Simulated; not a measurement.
# LuScN2 (ordered alloy on rocksalt lattice): from bands to localised orbitals

Aim: build maximally localised Wannier functions for LuScN2 (ordered alloy on rocksalt lattice) from several sets of trial orbitals, and check spreads and centres, and how well the models interpolate the bands. Plan: PBE, anion s p, 6×6×4; PBE, anion s p, 4×4×4; PBE, anion s p, 8×8×6; PBE, anion p, 6×6×4; PBE, metal d and anion p, 6×6×4; PBE, metal d, 6×6×4; r2SCAN, anion s p, 6×6×4; r2SCAN, anion p, 6×6×4; r2SCAN, metal d and anion p, 6×6×4; HSE06, anion s p, 6×6×4 (level, trial orbitals, Wannier mesh).

Method: plane waves, PAW.

2 further runs of the same task are left out: 2 that didn't finish.

### Step 1. The system as given

It takes space group P4/mmm (No. 123, tetragonal). Conventional cell: a = 3.273 Å, b = 3.273 Å, c = 4.619 Å, α = 90.00°, β = 90.00°, γ = 90.00°. Sc (site symmetry 4/mmm) is surrounded by 6 N at 2.31 Å. Around N (site symmetry 4/mmm) lie 2 Sc at 2.31 Å and 4 Lu at 2.31 Å. Lu (site symmetry 4/mmm) has 6 N at 2.31 Å as nearest neighbours. N (site symmetry 4/mmm) is surrounded by 2 Lu at 2.31 Å and 4 Sc at 2.31 Å.

As a file:

```xyz
4
Lattice="3.2726 0.0000 0.0000 0.0000 3.2726 0.0000 0.0000 0.0000 4.6188" Properties=species:S:1:pos:R:3 pbc="T T T"
Sc    0.0000    0.0000    0.0000
N     0.0000    0.0000    2.3094
Lu    1.6363    1.6363    2.3094
N     1.6363    1.6363    0.0000
```

Cell and atoms come from an earlier r2SCAN relaxation. No run includes spin-orbit coupling, which matters for Lu.

### Step 2. PBE, anion s p, 6×6×4

input.yaml

```yaml
crystal:
  lattice:
    - [3.2725982795, 0.0, 0.0]
    - [0.0, 3.2725982795, 0.0]
    - [0.0, 0.0, 4.6188239063]
  atoms:
    - { symbol: Sc, position: [0.0, 0.0, 0.0] }
    - { symbol: "N", position: [0.0, 0.0, 0.5] }
    - { symbol: Lu, position: [0.5, 0.5, 0.5] }
    - { symbol: "N", position: [0.5, 0.5, 0.0] }
kpoints:
  mp_grid: { grid: [6, 6, 4] }
  band_path:
    path:
      - [[0.0, 0.0, 0.0], [1.308598415565e-50, 0.5, 0.0], [0.5, 0.5, 0.0], [0.0, 0.0, 0.0], [0.0, 0.0, 0.5], [1.308598415565e-50, 0.5, 0.5], [0.5, 0.5, 0.5], [0.0, 0.0, 0.5]]
      - [[1.308598415565e-50, 0.5, 0.0], [1.308598415565e-50, 0.5, 0.5]]
      - [[0.5, 0.5, 0.0], [0.5, 0.5, 0.5]]
    npoints: 10
hamiltonian:
  xc: pbe
scf:
  occupations: { method: fermi_dirac, width: 0.02 }
  n_extra_bands: 6
output:
  forces: false
  stress: false
  eigenvalues: true
  wannier:
    kmesh: [6, 6, 4]
    projections: [{ species: "N", l: s, shell: 2 }, { species: "N", l: p, shell: 2 }]
    minimise: true
    write_hr: true
    conv_tol: 1.0e-08
    max_iter: 3000
```

Run with:

```console
$ dft run input.yaml --threads 4 --pin off --max-ram 3686MiB --backend cpu --events-out ev --progress --plain --runs-dir out
```

The log of the run:

```text
Warning: RAYON_NUM_THREADS=4 ignored (pool sized by the plan → 4); use --threads N
Lu: projections on atomic orbitals take those of the free atom [Kr 4d10] 4f14 5s2 5p6 5d1 6s2, of charge +0.00 (hamiltonian.pseudopotentials.projection_atoms); the dataset's partial waves leave at most 5.1e-5 of an orbital's norm unspanned inside its sphere
scf.n_extra_bands = 6 over 23 filled bands (N_el = 46.0): the run solves 29 bands
Engine: dft, x86_64-unknown-linux-gnu
Pseudopotentials: kind: paw
Pseudopotential: Sc, paw, valence charge 11, recommended cutoff 420 eV (normal), Sc.paw
Pseudopotential: N, paw, valence charge 5, recommended cutoff 420 eV (normal), N.paw
Pseudopotential: Lu, paw, valence charge 25, recommended cutoff 420 eV (normal), Lu.paw
Functional definition: PBE
  parameter kappa = 0.804
  parameter beta = 0.06672455060314922
  exchange = pbe_x(kappa = kappa, mu = beta*pi^2/3)
  correlation = pbe_c(beta = beta)
Crystal: 4 atoms, lattice volume = 49.467 Å³
Basis set: ecut = 420 eV, 999 PW (Γ)
Bands: 29, of which v1, the nominal top of the filled ones, is band 23 counted from 1 (22 counted from 0)
Symmetry: 16 space group operations
Space group: P4/mmm (ITA 123), of the structure as read, at distance tolerance 3.7e-5 Å
k-points: 30 of 144
Non-local potential: Sc, projectors of the file, l = 0: 3, l = 1: 2, l = 2: 3, l = 3: 1
Non-local potential: N, projectors of the file, l = 0: 2, l = 1: 2, l = 2: 1
Non-local potential: Lu, projectors of the file, l = 0: 3, l = 1: 2, l = 2: 2, l = 3: 3
PAW form: soft (Blöchl's): semilocal exchange-correlation on the pseudo side does not see the compensation charge
PAW one-centre angular grid: Sc, 590 points (default); XC on 64 Gauss nodes
PAW one-centre angular grid: N, 110 points (default); XC on 64 Gauss nodes
PAW one-centre angular grid: Lu, 590 points (default); XC on 64 Gauss nodes
Initial density: superposition of atomic densities (neutral atoms: chi_scale 0, normalization atom), corrected by the library's trained network
Initial wavefunctions: pseudopotential atomic-orbital guess
Functional: x = pbe(κ = 0.804, μ = 0.2195149727645171), c = pbe(β = 0.06672455060314922)
SCF iter   1: F=—  HF=-17643.436943 eV  |F-HF|=—  |Δ(HF+E_count)|=         —  Δρ=2.03e-3  dr2=2.58e-3  ethr=1.77e-3  ⟨swp⟩=5.7  Hψ=4160  notcnv=0
preconditioner: auto → none  [insulator: Δε(μ)=0.176 eV  Ē_g=14.655 eV  σ=0.020 eV  W_gap=0.98  n_scr=14 (ndim 8)  ℏωp=34.2 eV  f_vac=0.000  D(μ)=0.04/eV (n_scr^D=0)  ε∞_Penn≈6.5]
SCF iter   2: F=—  HF=-17643.433434 eV  |F-HF|=—  |Δ(HF+E_count)|=   3.51e-3  Δρ=6.39e-4  dr2=1.70e-4  ethr=5.60e-6  ⟨swp⟩=3.1  Hψ=2530  notcnv=0  defer=32
SCF iter   3: F=—  HF=-17643.433400 eV  |F-HF|=—  |Δ(HF+E_count)|=   3.41e-5  Δρ=3.51e-4  dr2=3.27e-5  ethr=3.70e-7  ⟨swp⟩=3.3  Hψ=1849  notcnv=0  defer=32
SCF iter   4: F=—  HF=-17643.433396 eV  |F-HF|=—  |Δ(HF+E_count)|=   4.64e-6  Δρ=1.03e-4  dr2=1.96e-6  ethr=7.12e-8  ⟨swp⟩=3.1  Hψ=1861  notcnv=0  defer=32
SCF iter   5: F=—  HF=-17643.433396 eV  |F-HF|=—  |Δ(HF+E_count)|=   7.78e-7  Δρ=2.80e-5  dr2=1.47e-7  ethr=4.27e-9  ⟨swp⟩=2.4  Hψ=1615  notcnv=0  defer=32
SCF iter   6: F=-17643.433396 eV  HF=-17643.433396 eV  |F-HF|=5.52e-9  |Δ(HF+E_count)|=   1.33e-7  Δρ=6.73e-6  dr2=1.55e-8  ethr=2.17e-10  ⟨swp⟩=8.2  Hψ=3579  notcnv=0
SCF 1 converged in 6 iterations: F = -17643.433396 eV  dr2 = 1.55e-8
NSCF: frozen V_eff on 93 k-points
NSCF: frozen V_eff on 34 k-points
the Wannier pass solved 34 of the 144 points of its mesh, and has the states at the others by symmetry: states obtained by the crystal's operations at points that were solved too leave a residual of 5.45e-13 eV (read by the count's bands and the next), within 6.67e-6 eV
NSCF: frozen V_eff on 34 k-points
the Wannier pass solved 34 of the 144 points of its mesh, and has the states at the others by symmetry: states obtained by the crystal's operations at points that were solved too leave a residual of 5.02e-13 eV (read by the count's bands and the next), within 6.67e-6 eV
SCF converged after 6 iterations
Free energy (F): -17643.433396 eV
Harris-Foulkes:  -17643.433396 eV  (|F-HF|=5.52e-9)
Internal energy: -17643.433302 eV  (E = F + TS)
E sigma→0 (E₀):  -17643.433349 eV
Entropy (-TS):   -0.000094 eV (-0.024 meV/atom)
Fermi energy:    14.915680 eV
--- Per-component energies (eV) ---
  E_band       = 44.036414
  E_kinetic    = 949.461731
  E_local      = -7436.149356  (includes V_loc(G=0)·N_el)
  E_nonlocal   = 743.690497
  E_hartree    = 3067.385544
  E_xc         = -448.719149
  E_vxc        = -548.291680  (∫ρ·V_xc dr)
  E_paw        = -8582.028782  (= ΣΔE_a)
  E_vpaw       = 200.556819  (= ΣTr[D̂ρ^β])
  E_aug_tail   = 0.000229  (compensation charges beyond the density's cutoff)
  E_ewald      = -5937.074015
  E_smearing   = -0.000094  (= −TS)
  E_closure    = 0.000000  (closes the sum)
  Σ components = -17643.433396   (vs F -17643.433396, Δ=0.00e0)
--- Band table (eV; the first three rows and the last of 30) ---
  k-point 0: bands = ["-39.2550", "-33.6689", "-12.3726", "-12.2152", "-12.2152", "-10.1050", "-9.8713", "-9.8713", "0.8196", "1.7734", "11.6571", "11.6571", "11.7268", "11.9060", "11.9282", "11.9282", "11.9773", "12.2473", "14.1244", "14.1244", "14.8231", "14.9931", "15.0202", "15.0202", "17.4544", "17.4544", "17.6863", "18.5571", "18.7921"]
  k-point 1: bands = ["-39.2548", "-33.6690", "-12.3668", "-12.2126", "-12.2126", "-10.1619", "-9.8743", "-9.8743", "1.1404", "1.8909", "11.5555", "11.6471", "11.6471", "11.7871", "11.8975", "11.9523", "11.9523", "11.9760", "13.3859", "14.0038", "14.0038", "14.6711", "14.6711", "15.1377", "17.1313", "18.2620", "18.2620", "18.6164", "19.3718"]
  k-point 2: bands = ["-39.2546", "-33.6692", "-12.3605", "-12.2099", "-12.2099", "-10.2182", "-9.8772", "-9.8772", "1.5238", "1.9776", "11.2398", "11.3745", "11.6366", "11.6366", "11.8895", "11.9747", "11.9797", "11.9797", "12.4131", "13.8637", "13.8637", "14.4503", "14.4503", "15.8295", "16.2225", "18.6793", "19.0892", "19.0892", "19.7811"]
  k-point 29: bands = ["-39.2083", "-33.6259", "-12.4138", "-12.4138", "-12.3088", "-10.3292", "-10.3292", "-10.0975", "1.9881", "2.4568", "11.4152", "11.8277", "11.8277", "11.9553", "11.9553", "11.9873", "12.0179", "12.0179", "12.0241", "12.0574", "12.7500", "12.9223", "12.9223", "18.1543", "18.1543", "19.5666", "19.5666", "19.8321", "19.9719"]
Wannier search: line search 1 of at most 3000: gauge-dependent spread (as the search counts it) 2.8783595 Å², largest recent change 1.1e-1 Å² and fall left 1.8e-4 Å² against conv_tol 1.0e-8 Å², 0 stops escaped
```

It took 6.9 s on 4 threads of Intel Xeon Platinum 8259CL at 2.50GHz (Skylake/Cascade Lake), shared host; peak memory 0.49 GiB.

wannier.win, as written (k points left out):

```
! dft wannier90 interface
! projections by site (counted from 0) and shell: 1 2S, 3 2S, 1 2P, 3 2P
! states of the run's bands (counted from 1): 9-10, combinations of 11-24
! their least projectability: 0.6738
num_bands = 8
num_wann  = 8
num_iter  = 2000
conv_tol = 1e-8
conv_window = 5
guiding_centres = true
write_hr = true

begin unit_cell_cart
Ang
  3.2725982795  0.0  0.0
  0.0  3.2725982795  0.0
  0.0  0.0  4.6188239063
end unit_cell_cart

begin atoms_frac
Sc  0.0  0.0  0.0
N  0.0  0.0  0.5
Lu  0.5  0.5  0.5
N  0.5  0.5  0.0
end atoms_frac

mp_grid = 6 6 4
```

wannier.win names the bands that the functions span: 9-10, combinations of 11-24 (counted from 1; 23 are filled by count, though the bands overlap). Combinations are drawn from entangled bands, so such a model needn't follow any one band.

The head of wannier.spreads.toml:

```toml
omega_i_ang2 = 18.409636532934684
omega_d_ang2 = 0.001965128161464587
omega_od_ang2 = 1.8486045841925975
omega_total_ang2 = 20.260206245288746
least_projectability = 0.6738179489936602
b_vectors_match_mmn = true
n_iter = 53
converged = true
rejected_fitted_steps = 0
```

The functions (centres in Å, on-site energies from the highest level of the last filled band):

```csv
n,x,y,z,spread (Å²),on-site (eV),nearest atoms,distance (Å)
1,-0.265,0.265,2.506,2.441,-5.457,N2,0.42
2,1.874,1.399,0.248,2.494,-5.404,N4,0.42
3,-0.045,0.045,1.926,2.597,-4.849,N2,0.39
4,0.399,0.083,2.396,2.507,-5.141,N2,0.42
5,-0.083,-0.399,2.395,2.508,-5.140,N2,0.42
6,1.714,1.559,-0.396,2.593,-4.993,N4,0.41
7,1.245,1.564,0.069,2.561,-5.131,N4,0.40
8,1.709,2.028,0.069,2.561,-5.131,N4,0.40
```

The largest hoppings ⟨m, 0|H|n, R⟩, one of each Hermitian pair (signs follow the phases of the functions):

```csv
m,n,R,distance (Å),t (eV)
1,4,0 0 0,0.70,-2.746
1,5,0 0 0,0.70,2.745
2,6,0 0 0,0.68,2.679
4,5,0 0 0,0.68,2.596
2,8,0 0 0,0.67,-2.586
2,7,0 0 0,0.67,2.586
6,8,0 0 0,0.66,2.468
6,7,0 0 0,0.66,-2.468
```

Interpolated bands at the corners of the path, eV from the highest level of the last filled band:

```csv
point,e1,e2,e3,e4,e5,e6,e7,e8
Γ,-14.20,-13.25,-2.77,-0.90,-0.90,-0.03,-0.01,-0.01
X,-12.82,-12.37,-4.46,-4.23,-2.76,-2.66,-2.30,-1.80
M,-13.34,-13.16,-2.81,-2.81,-1.06,-0.76,-0.76,-0.56
Γ,-14.20,-13.25,-2.77,-0.90,-0.90,-0.03,-0.01,-0.01
Z,-13.50,-13.04,-3.65,-3.62,-1.16,-1.16,-0.58,-0.58
R,-12.19,-12.06,-5.33,-5.21,-2.97,-2.96,-2.75,-2.75
A,-13.03,-12.56,-3.00,-3.00,-2.96,-2.66,-2.10,-2.10
Z,-13.50,-13.04,-3.65,-3.62,-1.16,-1.16,-0.58,-0.58
X,-12.82,-12.37,-4.46,-4.23,-2.76,-2.66,-2.30,-1.80
R,-12.19,-12.06,-5.33,-5.21,-2.97,-2.96,-2.75,-2.75
M,-13.34,-13.16,-2.81,-2.81,-1.06,-0.76,-0.76,-0.56
A,-13.03,-12.56,-3.00,-3.00,-2.96,-2.66,-2.10,-2.10
```

Along the path each interpolated band stays within 0.01, 0.01, 0.21, 0.37, 0.20, 0.30, 0.15, 0.08 eV of the nearest computed level, from the lowest band up.

### Step 3. PBE, anion s p, 4×4×4

Changes to input.yaml since step 2:

```diff
@@ -28,3 +28,3 @@
   wannier:
-    kmesh: [6, 6, 4]
+    kmesh: [4, 4, 4]
     projections: [{ species: "N", l: s, shell: 2 }, { species: "N", l: p, shell: 2 }]
@@ -34 +34,5 @@
     max_iter: 3000
+  write_density: true
+  write_potential: true
+  elf: true
+  volumetric_format: npy
```

Run with:

```console
$ dft run input.yaml --threads 4 --pin off --max-ram 3686MiB --backend cpu --events-out ev --progress --plain --runs-dir out
```

The log of the run, cut to the lines that bear on the results:

```text
Warning: RAYON_NUM_THREADS=4 ignored (pool sized by the plan → 4); use --threads N
Lu: projections on atomic orbitals take those of the free atom [Kr 4d10] 4f14 5s2 5p6 5d1 6s2, of charge +0.00 (hamiltonian.pseudopotentials.projection_atoms); the dataset's partial waves leave at most 5.1e-5 of an orbital's norm unspanned inside its sphere
scf.n_extra_bands = 6 over 23 filled bands (N_el = 46.0): the run solves 29 bands
[...]
[... 1 set-up line as earlier in the session ...]
[...]
SCF converged after 6 iterations
Free energy (F): -17643.433396 eV
[...]
E sigma→0 (E₀):  -17643.433349 eV
Entropy (-TS):   -0.000094 eV (-0.024 meV/atom)
Fermi energy:    14.915680 eV
[...]
--- Band table (eV; the first three rows and the last of 30) ---
[...]
Wannier search: line search 1 of at most 3000: gauge-dependent spread (as the search counts it) 2.6756233 Å², largest recent change 7.6e-2 Å² and fall left 1.1e-4 Å² against conv_tol 1.0e-8 Å², 0 stops escaped
```

Wall time 5.8 s (4 threads of Intel Xeon Platinum 8259CL at 2.50GHz (Skylake/Cascade Lake), shared host); peak memory 0.47 GiB.

wannier.win names the bands that the functions span: 9-10, combinations of 11-24 (counted from 1; 23 are filled by count, though the bands overlap). Combinations are drawn from entangled bands, so such a model needn't follow any one band.

The head of wannier.spreads.toml:

```toml
omega_i_ang2 = 15.23921938324537
omega_d_ang2 = 0.0017057023095778828
omega_od_ang2 = 1.683652466748758
omega_total_ang2 = 16.924577552303706
least_projectability = 0.6884338226945865
b_vectors_match_mmn = true
n_iter = 37
converged = true
rejected_fitted_steps = 0
```

The functions (centres in Å, on-site energies from the highest level of the last filled band):

```csv
n,x,y,z,spread (Å²),on-site (eV),nearest atoms,distance (Å)
1,0.267,0.270,2.511,1.947,-5.481,N2,0.43
2,1.429,1.842,0.307,2.191,-5.401,N4,0.42
3,0.046,0.045,1.918,2.164,-4.978,N2,0.40
4,-0.406,0.079,2.396,1.982,-5.055,N2,0.42
5,0.082,-0.406,2.398,1.982,-5.062,N2,0.42
6,1.514,1.758,-0.384,2.265,-5.240,N4,0.42
7,2.037,1.700,0.036,2.196,-4.999,N4,0.41
8,1.575,1.235,0.036,2.197,-4.996,N4,0.41
```

Along the path each interpolated band stays within 0.02, 0.02, 0.17, 0.37, 0.23, 0.30, 0.14, 0.17 eV of the nearest computed level, from the lowest band up.

### Step 4. PBE, anion s p, 8×8×6

Changes to input.yaml since step 3:

```diff
@@ -28,3 +28,3 @@
   wannier:
-    kmesh: [4, 4, 4]
+    kmesh: [8, 8, 6]
     projections: [{ species: "N", l: s, shell: 2 }, { species: "N", l: p, shell: 2 }]
```

Run with:

```console
$ dft run input.yaml --threads 4 --pin off --max-ram 3686MiB --backend cpu --events-out ev --progress --plain --runs-dir out
```

The log of the run, cut to the lines that bear on the results:

```text
Warning: RAYON_NUM_THREADS=4 ignored (pool sized by the plan → 4); use --threads N
Lu: projections on atomic orbitals take those of the free atom [Kr 4d10] 4f14 5s2 5p6 5d1 6s2, of charge +0.00 (hamiltonian.pseudopotentials.projection_atoms); the dataset's partial waves leave at most 5.1e-5 of an orbital's norm unspanned inside its sphere
scf.n_extra_bands = 6 over 23 filled bands (N_el = 46.0): the run solves 29 bands
[...]
[... 2 set-up lines as earlier in the session ...]
[...]
Wannier search: line search 1 of at most 3000: gauge-dependent spread (as the search counts it) 3.0501888 Å², largest recent change 1.5e-1 Å² and fall left 2.0e-4 Å² against conv_tol 1.0e-8 Å², 0 stops escaped
Wannier search: line search 100 of at most 3000: gauge-dependent spread (as the search counts it) 1.9622806 Å², largest recent change 2.1e-7 Å² and fall left 6.3e-9 Å² against conv_tol 1.0e-8 Å², 1 stop escaped
WARN: <dir> 62 periodic images of 62 elements of H(R) lie 4.88e-4 to 1.95e-3 Å beyond their element's nearest image, near the 9.77e-4 Å window within which an element is shared among its images; whether they share it moves the interpolated H(k) by 4.7e-3 eV (Frobenius norm, root mean [...]
```

Wall time 12 s (4 threads of Intel Xeon Platinum 8259CL at 2.50GHz (Skylake/Cascade Lake), shared host); peak memory 0.67 GiB.

wannier.win names the bands that the functions span: 9-10, combinations of 11-24 (counted from 1; 23 are filled by count, though the bands overlap). Combinations are drawn from entangled bands, so such a model needn't follow any one band.

The head of wannier.spreads.toml:

```toml
omega_i_ang2 = 21.596583966222056
omega_d_ang2 = 0.0018157005466107978
omega_od_ang2 = 1.9604647717118244
omega_total_ang2 = 23.55886443848049
least_projectability = 0.6701665035588298
b_vectors_match_mmn = true
n_iter = 113
converged = true
rejected_fitted_steps = 1
```

The functions (centres in Å, on-site energies from the highest level of the last filled band):

```csv
n,x,y,z,spread (Å²),on-site (eV),nearest atoms,distance (Å)
1,-0.091,-0.389,2.414,2.817,-5.191,N2,0.41
2,2.012,1.726,0.116,2.941,-5.210,N4,0.40
3,-0.023,0.022,1.932,3.075,-4.814,N2,0.38
4,0.389,0.090,2.413,2.817,-5.190,N2,0.41
5,-0.273,0.274,2.471,2.778,-5.384,N2,0.42
6,1.615,1.657,-0.403,3.257,-4.940,N4,0.40
7,1.373,1.900,0.165,2.933,-5.304,N4,0.41
8,1.546,1.261,0.116,2.941,-5.211,N4,0.40
```

Along the path each interpolated band stays within 0.00, 0.00, 0.21, 0.38, 0.23, 0.32, 0.12, 0.05 eV of the nearest computed level, from the lowest band up.

(Part 1 of 4 ends here.)
